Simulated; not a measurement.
# BeN2: a trial structure relaxed, part 3 of 4

Aim: relax BeN2 from this start, anatase type (I4_1/amd, No. 141), and see where it ends.

DFT PBE, scalar-relativistic, plane waves, PAW. The steps go on from the part before.

### 4 Relaxing cell and atoms

File input.yaml:

```yaml
crystal:
  lattice:
    - [-1.6122487931, 1.6122487931, 5.2402189327]
    - [1.6122487931, -1.6122487931, 5.2402189327]
    - [1.6122487931, 1.6122487931, -5.2402189327]
  atoms:
    - { symbol: Be, position: [0.0, 0.0, 0.0] }
    - { symbol: Be, position: [0.75, 0.25, 0.5] }
    - { symbol: "N", position: [0.2148091809, 0.2148091809, 0.0] }
    - { symbol: "N", position: [0.9648091809, 0.4648091809, 0.5] }
    - { symbol: "N", position: [0.5351908191, 0.0351908191, 0.5] }
    - { symbol: "N", position: [0.7851908191, 0.7851908191, 0.0] }
basis:
  ecutwfc: 420
kpoints:
  mp_grid: { grid: [16, 16, 16] }
hamiltonian:
  xc: pbe
scf:
  occupations: { method: gaussian, width: 0.1 }
output:
  forces: true
  stress: true
  eigenvalues: true
relax:
  adjacent_minimum: "off"
  f_tol: 0.01
  max_steps: 80
  cell: { stress_tol: 0.05 }
```

Run with:

```
dft run input.yaml --threads 1 --pin off --max-ram 2560MiB --backend cpu --events-out ev --progress --plain --runs-dir out
```

Standard output:

```text
Warning: RAYON_NUM_THREADS=1 ignored (pool sized by the plan → 1); use --threads N
basis.fft_grid_basis auto: the FFT boxes are laid along the combinations [[1, 0, 1], [0, 1, 1], [0, 0, 1]] of the cell's own vectors, 3.224, 3.224 and 5.715 Å long. The dense box has 24×24×40 points. Along the cell's own vectors, as sized, it would have 40×40×40, 2.78 times as many. Of the 16 symmetry operations that the crystal satisfies within crystal.symmetry.tolerance (time reversal apart; of a slab, those that keep its plane) the dense box along the cell's own vectors carries 16, and the one as laid loses 12 of those. basis.fft_grid_basis: typed keeps the cell's own vectors: state it where this run's energies or levels are differenced outside the engine with another run's, or held beside a run that keeps those vectors.
Engine: dft, x86_64-unknown-linux-gnu
Pseudopotentials: kind: paw
Pseudopotential: Be, paw, valence charge 2, recommended cutoff 420 eV (normal), Be.paw
Pseudopotential: N, paw, valence charge 5, recommended cutoff 420 eV (normal), N.paw
Functional definition: PBE
  parameter kappa = 0.804
  parameter beta = 0.06672455060314922
  exchange = pbe_x(kappa = kappa, mu = beta*pi^2/3)
  correlation = pbe_c(beta = beta)
Crystal: 6 atoms, lattice volume = 54.485 Å³
Basis set: ecut = 420 eV, 1069 PW (Γ), FFT grids on a1+a3, a2+a3, a3, exchange–correlation on 48×48×80 points (8 copies of the dense FFT grid, shifted against one another)
Bands: 18, of which v1, the nominal top of the filled ones, is band 12 counted from 1 (11 counted from 0)
Symmetry: 16 space group operations
Space group: I41/amd (ITA 141), of the structure as read, at distance tolerance 3.8e-5 Å
k-points: 349 of 4096
Non-local potential: Be, projectors of the file, l = 0: 2, l = 1: 2, l = 2: 1
Non-local potential: N, projectors of the file, l = 0: 2, l = 1: 2, l = 2: 1
PAW form: soft (Blöchl's): semilocal exchange-correlation on the pseudo side does not see the compensation charge
PAW one-centre angular grid: Be, 110 points (default); XC on 64 Gauss nodes
PAW one-centre angular grid: N, 110 points (default); XC on 64 Gauss nodes
Initial density: superposition of atomic densities (neutral atoms: chi_scale 0, normalization atom), corrected by the library's trained network
Initial wavefunctions: pseudopotential atomic-orbital guess
Functional: x = pbe(κ = 0.804, μ = 0.2195149727645171), c = pbe(β = 0.06672455060314922)
SCF iter   1: F=—  HF=-1711.893106 eV  |F-HF|=—  |Δ(HF+E_count)|=         —  Δρ=1.57e-2  dr2=4.30e-2  ethr=1.77e-3  ⟨swp⟩=5.4  Hψ=33572  notcnv=0
preconditioner: auto → Kerker (q_TF=auto, 2.380 Å⁻¹)  [metal: Δε(μ)=0.001 eV  Ē_g=10.531 eV  σ=0.100 eV  W_gap=0.01  n_scr=10 (ndim 8)  ℏωp=24.6 eV  f_vac=0.000  D(μ)=3.58/eV (n_scr^D=32)]
SCF iter   2: F=—  HF=-1711.886342 eV  |F-HF|=—  |Δ(HF+E_count)|=   6.76e-3  Δρ=7.14e-3  dr2=9.66e-3  ethr=1.79e-4  ⟨swp⟩=1.0  Hψ=9074  notcnv=0
SCF iter   3: F=—  HF=-1711.885121 eV  |F-HF|=—  |Δ(HF+E_count)|=   1.22e-3  Δρ=6.75e-4  dr2=1.60e-4  ethr=4.02e-5  ⟨swp⟩=2.0  Hψ=9981  notcnv=0
SCF iter   4: F=—  HF=-1711.885315 eV  |F-HF|=—  |Δ(HF+E_count)|=   1.94e-4  Δρ=2.42e-4  dr2=1.95e-5  ethr=6.67e-7  ⟨swp⟩=2.4  Hψ=9598  notcnv=0
SCF iter   5: F=—  HF=-1711.885175 eV  |F-HF|=—  |Δ(HF+E_count)|=   1.40e-4  Δρ=4.34e-5  dr2=1.23e-6  ethr=8.11e-8  ⟨swp⟩=2.1  Hψ=9934  notcnv=0
SCF iter   6: F=-1711.885176 eV  HF=-1711.885176 eV  |F-HF|=2.70e-9  |Δ(HF+E_count)|=   5.63e-7  Δρ=1.09e-5  dr2=5.21e-8  ethr=4.17e-10  ⟨swp⟩=8.6  Hψ=29763  notcnv=0
SCF 1 converged in 6 iterations: F = -1711.885176 eV  dr2 = 5.21e-8
relax step   1: F+E_penalty+E_count = -1711.88517586 eV  Δ(F+E_penalty+E_count) = +0.000e0 eV  max|allowed force component| = 5.371e-2 eV/Å  Δτ_max = 0.0000 Å  P = -0.188 GPa  Ω = 54.485 Å³  (6 SCF iters, dr2 threshold 1.00e-7 eV, accepted)
Crystal: 6 atoms, lattice volume = 54.431 Å³
Initial density: handed on by an earlier stage of this run
Initial wavefunctions: those handed on with the density
iter 1 solved again at ethr=2.91e-7 eV; its pass at ethr=3.10e-3 eV (dr2=6.99e-5 eV) is discarded
SCF iter   1: F=—  HF=-1711.886343 eV  |F-HF|=—  |Δ(HF+E_count)|=         —  Δρ=6.69e-4  dr2=7.34e-5  ethr=2.91e-7  ⟨swp⟩=2.1  Hψ=33636  notcnv=0
preconditioner: auto → Kerker (q_TF=auto, 2.380 Å⁻¹)  [metal: Δε(μ)=0.002 eV  Ē_g=10.547 eV  σ=0.100 eV  W_gap=0.01  n_scr=10 (ndim 8)  ℏωp=24.7 eV  f_vac=0.000  D(μ)=3.66/eV (n_scr^D=32)]
SCF iter   2: F=—  HF=-1711.886165 eV  |F-HF|=—  |Δ(HF+E_count)|=   1.78e-4  Δρ=3.48e-4  dr2=2.26e-5  ethr=2.91e-7  ⟨swp⟩=1.0  Hψ=6282  notcnv=0
SCF iter   3: F=—  HF=-1711.886163 eV  |F-HF|=—  |Δ(HF+E_count)|=   1.82e-6  Δρ=4.00e-5  dr2=8.84e-7  ethr=9.43e-8  ⟨swp⟩=1.0  Hψ=6282  notcnv=0
iter 4 did not close the SCF: its close was put off for the readings that it lacked (scf_convergence_deferred on its scf_iter line)
SCF iter   4: F=-1711.886163 eV  HF=-1711.886163 eV  |F-HF|=6.94e-8  |Δ(HF+E_count)|=   1.31e-7  Δρ=1.32e-5  dr2=1.05e-7  ethr=3.68e-9  ⟨swp⟩=2.1  Hψ=10503  notcnv=0
iter 5 did not close the SCF: its close was put off for the readings that it lacked (scf_convergence_deferred on its scf_iter line)
SCF iter   5: F=-1711.886163 eV  HF=-1711.886163 eV  |F-HF|=1.08e-8  |Δ(HF+E_count)|=   7.49e-8  Δρ=3.94e-6  dr2=8.28e-9  ethr=4.36e-10  ⟨swp⟩=2.6  Hψ=9857  notcnv=0
SCF iter   6: F=-1711.886163 eV  HF=-1711.886163 eV  |F-HF|=2.62e-10  |Δ(HF+E_count)|=   1.27e-8  Δρ=9.10e-7  dr2=3.30e-10  ethr=3.45e-11  ⟨swp⟩=1.8  Hψ=20275  notcnv=0
SCF 2 converged in 6 iterations: F = -1711.886163 eV  dr2 = 3.30e-10
relax step   2: F+E_penalty+E_count = -1711.88616290 eV  Δ(F+E_penalty+E_count) = -9.870e-4 eV  max|allowed force component| = 4.026e-2 eV/Å  Δτ_max = 0.0039 Å  P = -0.053 GPa  Ω = 54.431 Å³  energy of the carried Pulay correction = +2.136e-4 eV  (6 SCF iters, dr2 threshold 1.80e-7 eV, accepted)
Crystal: 6 atoms, lattice volume = 54.430 Å³
iter 1 solved again at ethr=2.39e-6 eV; its pass at ethr=3.10e-3 eV (dr2=5.74e-4 eV) is discarded
SCF iter   1: F=—  HF=-1711.887213 eV  |F-HF|=—  |Δ(HF+E_count)|=         —  Δρ=1.91e-3  dr2=5.94e-4  ethr=2.39e-6  ⟨swp⟩=2.6  Hψ=34029  notcnv=0
preconditioner: auto → Kerker (q_TF=auto, 2.380 Å⁻¹)  [metal: Δε(μ)=0.005 eV  Ē_g=10.552 eV  σ=0.100 eV  W_gap=0.03  n_scr=10 (ndim 8)  ℏωp=24.7 eV  f_vac=0.000  D(μ)=3.49/eV (n_scr^D=32)]
SCF iter   2: F=—  HF=-1711.887163 eV  |F-HF|=—  |Δ(HF+E_count)|=   5.00e-5  Δρ=9.81e-4  dr2=1.77e-4  ethr=2.39e-6  ⟨swp⟩=1.0  Hψ=6282  notcnv=0
SCF iter   3: F=—  HF=-1711.887145 eV  |F-HF|=—  |Δ(HF+E_count)|=   1.76e-5  Δρ=1.03e-4  dr2=3.45e-6  ethr=7.37e-7  ⟨swp⟩=1.0  Hψ=6282  notcnv=0
SCF iter   4: F=—  HF=-1711.886974 eV  |F-HF|=—  |Δ(HF+E_count)|=   1.71e-4  Δρ=2.13e-5  dr2=1.75e-7  ethr=1.44e-8  ⟨swp⟩=2.4  Hψ=10765  notcnv=0
iter 5 did not close the SCF: its close was put off for the readings that it lacked (scf_convergence_deferred on its scf_iter line)
SCF iter   5: F=-1711.886974 eV  HF=-1711.886974 eV  |F-HF|=2.95e-8  |Δ(HF+E_count)|=   1.22e-7  Δρ=6.54e-6  dr2=1.96e-8  ethr=7.29e-10  ⟨swp⟩=2.7  Hψ=10280  notcnv=0
SCF iter   6: F=-1711.886974 eV  HF=-1711.886974 eV  |F-HF|=1.26e-9  |Δ(HF+E_count)|=   3.21e-8  Δρ=1.62e-6  dr2=1.28e-9  ethr=8.18e-11  ⟨swp⟩=2.1  Hψ=21304  notcnv=0
SCF 3 converged in 6 iterations: F = -1711.886974 eV  dr2 = 1.28e-9
relax step   3: F+E_penalty+E_count = -1711.88697441 eV  Δ(F+E_penalty+E_count) = -8.115e-4 eV  max|allowed force component| = 3.362e-3 eV/Å  Δτ_max = 0.0107 Å  P = -0.067 GPa  Ω = 54.430 Å³  energy of the carried Pulay correction = +2.196e-4 eV  (6 SCF iters, dr2 threshold 1.01e-7 eV, accepted)
Crystal: 6 atoms, lattice volume = 54.391 Å³
iter 1 solved again at ethr=3.10e-8 eV; its pass at ethr=3.10e-3 eV (dr2=7.45e-6 eV) is discarded
SCF iter   1: F=—  HF=-1711.887312 eV  |F-HF|=—  |Δ(HF+E_count)|=         —  Δρ=1.56e-4  dr2=7.09e-6  ethr=3.10e-8  ⟨swp⟩=2.0  Hψ=33447  notcnv=0
preconditioner: auto → Kerker (q_TF=auto, 2.381 Å⁻¹)  [metal: Δε(μ)=0.004 eV  Ē_g=10.556 eV  σ=0.100 eV  W_gap=0.02  n_scr=10 (ndim 8)  ℏωp=24.7 eV  f_vac=0.000  D(μ)=3.49/eV (n_scr^D=32)]
SCF iter   2: F=—  HF=-1711.887140 eV  |F-HF|=—  |Δ(HF+E_count)|=   1.72e-4  Δρ=7.99e-5  dr2=2.41e-6  ethr=2.96e-8  ⟨swp⟩=1.0  Hψ=6282  notcnv=0
SCF iter   3: F=—  HF=-1711.887139 eV  |F-HF|=—  |Δ(HF+E_count)|=   6.07e-7  Δρ=1.55e-5  dr2=1.25e-7  ethr=1.01e-8  ⟨swp⟩=2.0  Hψ=9704  notcnv=0
iter 4 did not close the SCF: its close was put off for the readings that it lacked (scf_convergence_deferred on its scf_iter line)
SCF iter   4: F=-1711.887139 eV  HF=-1711.887139 eV  |F-HF|=8.72e-9  |Δ(HF+E_count)|=   2.90e-8  Δρ=5.12e-6  dr2=1.41e-8  ethr=5.21e-10  ⟨swp⟩=2.0  Hψ=10482  notcnv=0
iter 5 did not close the SCF: its close was put off for the readings that it lacked (scf_convergence_deferred on its scf_iter line)
SCF iter   5: F=-1711.887139 eV  HF=-1711.887139 eV  |F-HF|=1.07e-9  |Δ(HF+E_count)|=   1.04e-8  Δρ=1.23e-6  dr2=8.87e-10  ethr=5.90e-11  ⟨swp⟩=2.7  Hψ=10684  notcnv=0
SCF iter   6: F=-1711.887139 eV  HF=-1711.887139 eV  |F-HF|=2.00e-11  |Δ(HF+E_count)|=   1.29e-9  Δρ=3.16e-7  dr2=4.09e-11  ethr=3.70e-12  ⟨swp⟩=1.2  Hψ=18442  notcnv=0
SCF 4 converged in 6 iterations: F = -1711.887139 eV  dr2 = 4.09e-11
relax step   4: F+E_penalty+E_count = -1711.88713944 eV  Δ(F+E_penalty+E_count) = -1.650e-4 eV  max|allowed force component| = 4.539e-4 eV/Å  Δτ_max = 0.0007 Å  P = +0.024 GPa  Ω = 54.391 Å³  energy of the carried Pulay correction = +3.758e-4 eV  (6 SCF iters, dr2 threshold 1.54e-8 eV, accepted)
Initial wavefunctions: pseudopotential atomic-orbital guess (no wavefunctions were taken with the density)
iter 1 solved again at ethr=4.40e-7 eV; its pass at ethr=3.10e-3 eV (dr2=1.06e-4 eV) is discarded
SCF iter   1: F=—  HF=-1711.886992 eV  |F-HF|=—  |Δ(HF+E_count)|=         —  Δρ=1.90e-5  dr2=2.09e-8  ethr=4.40e-7  ⟨swp⟩=2.7  Hψ=47544  notcnv=0
eigensolver tolerance schedule: the retry pair's looser diagonalisation over-reported the residual by 5059.85 of it (diagonalisation noise at 2.55 of the residual, at the tolerance the schedule requests for it); recorded, not acted on — ethr = c·dr2/N_el stays at c = 1.0e-1
SCF iter   2: F=—  HF=-1711.886821 eV  |F-HF|=—  |Δ(HF+E_count)|=   1.70e-4  Δρ=1.05e-5  dr2=6.41e-9  ethr=8.69e-11  ⟨swp⟩=3.0  Hψ=12998  notcnv=0
SCF iter   3: F=—  HF=-1711.886821 eV  |F-HF|=—  |Δ(HF+E_count)|=   3.64e-8  Δρ=2.22e-6  dr2=5.84e-10  ethr=2.67e-11  ⟨swp⟩=2.0  Hψ=10472  notcnv=0
SCF iter   4: F=—  HF=-1711.886821 eV  |F-HF|=—  |Δ(HF+E_count)|=   1.52e-9  Δρ=5.46e-7  dr2=8.83e-11  ethr=2.43e-12  ⟨swp⟩=3.0  Hψ=12121  notcnv=0
iter 5 did not close the SCF: its close was put off for the readings that it lacked (scf_convergence_deferred on its scf_iter line)
SCF iter   5: F=-1711.886821 eV  HF=-1711.886821 eV  |F-HF|=2.27e-12  |Δ(HF+E_count)|=  2.82e-11  Δρ=1.02e-7  dr2=3.62e-12  ethr=1.00e-12  ⟨swp⟩=2.0  Hψ=10324  notcnv=0
SCF iter   6: F=-1711.886821 eV  HF=-1711.886821 eV  |F-HF|=9.09e-13  |Δ(HF+E_count)|=  2.73e-12  Δρ=1.90e-8  dr2=1.96e-13  ethr=1.00e-12  ⟨swp⟩=2.6  Hψ=20640  notcnv=0
SCF 5 converged in 6 iterations: F = -1711.886821 eV  dr2 = 1.96e-13
relax step   5: F+E_penalty+E_count = -1711.88682143 eV  Δ(F+E_penalty+E_count) = +3.180e-4 eV  max|allowed force component| = 4.035e-4 eV/Å  Δτ_max = 0.0000 Å  P = +0.011 GPa  Ω = 54.391 Å³  stress off target by 4.07e-2 GPa  SCF on the basis re-selected at this cell (its energy is not comparable with the rows above)  (6 SCF iters)
basis re-selected at this cell: Δ(F+E_penalty+E_count) = +3.180e-4 eV, ΔP = -0.012 GPa vs the last step (what re-selecting the basis moved, of the pressure what is left beyond the Pulay correction that the steps carried, after the strain that the cell walked since its last selection, with what the two solves' SCF thresholds leave and, on support functions, any second-order correction that the steps lacked; it is no measure of the basis error at this ecutwfc). This SCF's stress stands 4.07e-2 GPa from its target on what of the cell is left free (relax.cell.stress_tol is 5.00e-2 GPa) and its largest allowed force component is 4.04e-4 eV/Å (relax.f_tol is 1.00e-2 eV/Å): within both
SCF converged after 6 iterations
Free energy (F): -1711.886821 eV
Harris-Foulkes:  -1711.886821 eV  (|F-HF|=9.09e-13)
Internal energy: -1711.869366 eV  (E = F + TS)
E sigma→0 (E₀):  -1711.878094 eV
Entropy (-TS):   -0.017455 eV (-2.909 meV/atom)
Fermi energy:    4.479964 eV
--- Per-component energies (eV) ---
  E_band       = -45.744590
  E_kinetic    = 536.164374
  E_local      = -804.129368  (includes V_loc(G=0)·N_el)
  E_nonlocal   = 199.049975
  E_hartree    = 216.031583
  E_xc         = -270.886255
  E_vxc        = -334.777508  (∫ρ·V_xc dr)
  E_paw        = -623.789363  (= ΣΔE_a)
  E_vpaw       = -74.115542  (= ΣTr[D̂ρ^β])
  E_aug_tail   = 0.000321  (compensation charges beyond the density's cutoff)
  E_ewald      = -964.310632
  E_smearing   = -0.017455  (= −TS)
  E_closure    = 0.000000  (closes the sum)
  Σ components = -1711.886821   (vs F -1711.886821, Δ=0.00e0)
--- Forces (eV/Å), atoms counted from 1 ---
  atom   1  Be     0.00000000    -0.00000000     0.00000000
  atom   2  Be    -0.00000000    -0.00000000     0.00000000
  atom   3  N     -0.00000000     0.00000000    -0.00040355
  atom   4  N      0.00000000    -0.00000000    -0.00040355
  atom   5  N     -0.00000000     0.00000000     0.00040355
  atom   6  N      0.00000000     0.00000000     0.00040355
  max |Σ_I F_I| component: 2.34e-17 eV/Å
--- Stress (GPa, compression-positive) ---
       -0.003106       0.000000       0.000000
        0.000000      -0.003106       0.000000
        0.000000       0.000000       0.040650
  P = ⅓ Tr σ = 0.0115 GPa (0.115 kbar)
--- Band table (eV; the first three rows and the last of 349) ---
  k-point 0: bands = ["-11.8303", "-9.7381", "-7.8204", "-5.9310", "-0.2456", "-0.2456", "0.3288", "0.3502", "0.3502", "3.3741", "4.4450", "5.3998", "5.6157", "5.6157", "5.7194", "5.7194", "13.4868", "14.8658"]
  k-point 1: bands = ["-11.7648", "-9.6899", "-7.8651", "-6.1050", "-0.3213", "-0.3154", "0.0022", "0.2777", "1.2185", "3.3992", "4.3531", "5.3337", "5.4088", "5.5978", "5.6186", "5.7990", "13.4111", "15.0233"]
  k-point 2: bands = ["-11.5709", "-9.5503", "-7.9940", "-6.5396", "-0.7014", "-0.5299", "0.0850", "0.6512", "2.2584", "3.4410", "4.0469", "4.8572", "5.1891", "5.2932", "5.6265", "5.9637", "13.2596", "15.4114"]
  k-point 348: bands = ["-11.0762", "-11.0762", "-6.5339", "-6.5339", "-0.5892", "-0.5892", "0.8663", "0.8663", "1.5702", "1.5702", "4.9007", "4.9007", "5.0795", "5.0795", "6.0457", "6.0457", "14.5648", "14.5648"]
--- Relaxed structure (4 steps of the walk, 4 accepted, 1 SCFs on fresh bases) ---
  F+E_penalty+E_count = -1711.88682143 eV   max|allowed force component| = 4.035e-4 eV/Å   (the final SCF, on the basis selected at the relaxed cell)
  cell:  # Å, volume = 54.3910 Å³
    - [-1.6093171065392786, 1.6093171065392786, 5.250297239722554]
    - [1.6093171065392786, -1.6093171065392786, 5.250297239722554]
    - [1.6093171065392786, 1.6093171065392786, -5.250297239722554]
  atoms:
    - { symbol: Be, position: [-1.0345008351844501e-20, -1.0345008351844513e-20, -2.372012912053061e-36] }
    - { symbol: Be, position: [0.75, 0.24999999999999997, 0.5] }
    - { symbol: N, position: [0.2134883138923057, 0.2134883138923057, -9.270861437504178e-35] }
    - { symbol: N, position: [0.9634883138923056, 0.46348831389230555, 0.5] }
    - { symbol: N, position: [0.5365116861076943, 0.03651168610769432, 0.5] }
    - { symbol: N, position: [0.786511686107694, 0.786511686107694, -7.916697341967364e-34] }
```

Wall time 1.7 min (1 thread of Intel Xeon Platinum 8259CL at 2.50GHz (Skylake/Cascade Lake), shared host); peak memory 0.63 GiB.

Step by step:

| step | E - E(step 1) (eV/cell) | largest force component (eV/Å) | pressure (GPa) | volume (Å³) |
| --- | --- | --- | --- | --- |
| 1 | 0.0000 | 0.0537 | -0.19 | 54.48 |
| 2 | -0.0010 | 0.0403 | -0.05 | 54.43 |
| 3 | -0.0018 | 0.0034 | -0.07 | 54.43 |
| 4 | -0.0020 | 0.0005 | 0.02 | 54.39 |
| 5 | -0.0016 | 0.0004 | 0.01 | 54.39 |

Step 1 is the start. Step 5 repeats the geometry before it on a plane-wave basis chosen anew for that cell, so its energy need not be comparable with the rows above.

Lengths and angles in the start's conventional setting:

|  | before | after | change |
| --- | --- | --- | --- |
| a (Å) | 3.224 | 3.219 | -0.2 % |
| b (Å) | 3.224 | 3.219 | -0.2 % |
| c (Å) | 10.480 | 10.501 | +0.2 % |
| volume (Å³/atom) | 9.08 | 9.07 | -0.2 % |
| shortest distance (Å) | 1.654 | 1.654 | 0.0 % |
| space group (0.01 Å) | I4_1/amd | I4_1/amd | same |

Forces and stress were held to the start's 16 operations: a distortion of lower symmetry was not tested.

### 5 Stability test: the unmoved cell on a coarse mesh

File input.yaml:

```yaml
crystal:
  lattice:
    - [0.0, -3.2186342131, 0.0]
    - [3.2186342131, 0.0, 0.0]
    - [-1.6093171065, 1.6093171065, 5.2502972397]
  atoms:
    - { symbol: Be, position: [0.0, 0.0, 0.0] }
    - { symbol: Be, position: [0.75, 0.25, 0.5] }
    - { symbol: "N", position: [0.2134883139, 0.2134883139, 0.4269766278] }
    - { symbol: "N", position: [0.9634883139, 0.4634883139, 0.9269766278] }
    - { symbol: "N", position: [0.5365116861, 0.0365116861, 0.0730233722] }
    - { symbol: "N", position: [0.7865116861, 0.7865116861, 0.5730233722] }
basis:
  ecutwfc: 420
kpoints:
  mp_grid: { grid: [8, 8, 8] }
hamiltonian:
  xc: pbe
scf:
  occupations: { method: gaussian, width: 0.1 }
output:
  forces: true
  stress: true
  eigenvalues: true
```

Run with:

```
dft run input.yaml --threads 1 --pin off --max-ram 2560MiB --backend cpu --events-out ev --progress --plain --runs-dir out
```

Standard output, cut to the lines that bear on the results:

```text
Warning: RAYON_NUM_THREADS=1 ignored (pool sized by the plan → 1); use --threads N
[...]
[... 4 set-up lines as earlier in the session ...]
[...]
Crystal: 6 atoms, lattice volume = 54.391 Å³
[...]
  atom   6  N     -0.00000000     0.00000000    -0.06471543
[...]
--- Stress (GPa, compression-positive) ---
        0.113313       0.000000       0.000000
        0.000000       0.113313      -0.000000
        0.000000      -0.000000       0.362483
  P = ⅓ Tr σ = 0.1964 GPa (1.964 kbar)
--- Band table (eV; the first three rows and the last of 59) ---
  k-point 0: bands = ["-11.8258", "-9.7308", "-7.8188", "-5.9259", "-0.2357", "-0.2357", "0.3305", "0.3600", "0.3600", "3.3715", "4.4403", "5.3982", "5.6233", "5.6233", "5.7260", "5.7260", "13.4887", "14.8667"]
[...]
```

Run time: 3.2 s. Hardware: 1 thread of Intel Xeon Platinum 8259CL at 2.50GHz (Skylake/Cascade Lake), shared host; peak memory 0.39 GiB.

[end of part 3 of 4]
